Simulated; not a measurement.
Runs of the program on GaF. The structure is cubic, space group Pm-3m (No. 221). Conventional cell: a = 3.166 Å, b = 3.166 Å, c = 3.166 Å, α = 90.00°, β = 90.00°, γ = 90.00°. Ga (site symmetry m-3m) is surrounded by 8 F at 2.74 Å. F (site symmetry m-3m) is surrounded by 8 Ga at 2.74 Å. The cell was built by a generator and needn't be a form met in nature.

```csv
task,level,cell,k mesh,cutoff (eV),points for each segment of the path,mesh quality,gap on the mesh (eV),relaxed volume (Å³/atom)
relaxation of cell and atoms,HSE06,relaxed,4 × 4 × 4,420,-,coarse,0.76,(d)
band structure,r2SCAN0,as given,4 × 4 × 4,500,4,coarse,(c),-
relaxation of cell and atoms,HSE03,relaxed,4 × 4 × 4,420,-,coarse,0.61,15.94
relaxation of cell and atoms,PBEsol0,relaxed,4 × 4 × 4,420,-,coarse,0.92,15.06
relaxation of cell and atoms,HF,relaxed,4 × 4 × 4,420,-,coarse,(b),18.98
band structure,r2SCANh,as given,4 × 4 × 4,500,4,coarse,(a),-
band structure,HSE06,as given,4 × 4 × 4,420,4,coarse,0.72,-
```

Alike in all rows: potentials or basis built-in PAW; no spin polarisation; smearing fermi-dirac 0.05 eV.

Estimate the missing entries.

(a) 0.95; (b) 6.99; (c) 1.61; (d) 15.93.

Caveats: all runs use coarse meshes; the PAW data sets come from PBE, with cores solved anew for the run's functional, which leaves a small shift of forces and pressure; the plane-wave basis is chosen anew once the cell has moved, so the energies of steps on either side of that aren't comparable (some runs); the potentials were made for another functional, which shifts forces and pressure (some runs); the volume moved by over 15 % (some runs).

A k mesh can miss the band edges, and the runs leave out spin-orbit coupling on Ga.

Not every run made on this cell is shown here.

Wall time of the runs with 2 atoms in the input: r2SCAN0 band structure, 15 s; r2SCANh band structure, 21 s; HSE06 band structure, 22 s; HSE06 cell relaxation, 29 s; HSE03 cell relaxation, 32 s; PBEsol0 cell relaxation, 54 s; HF cell relaxation, 70 s. They ran on one NVIDIA H100 GPU, with 2 threads of AMD EPYC 7R13 (Zen 3). Each time covers all that its run computed. The hosts were shared, and the program was a development build.
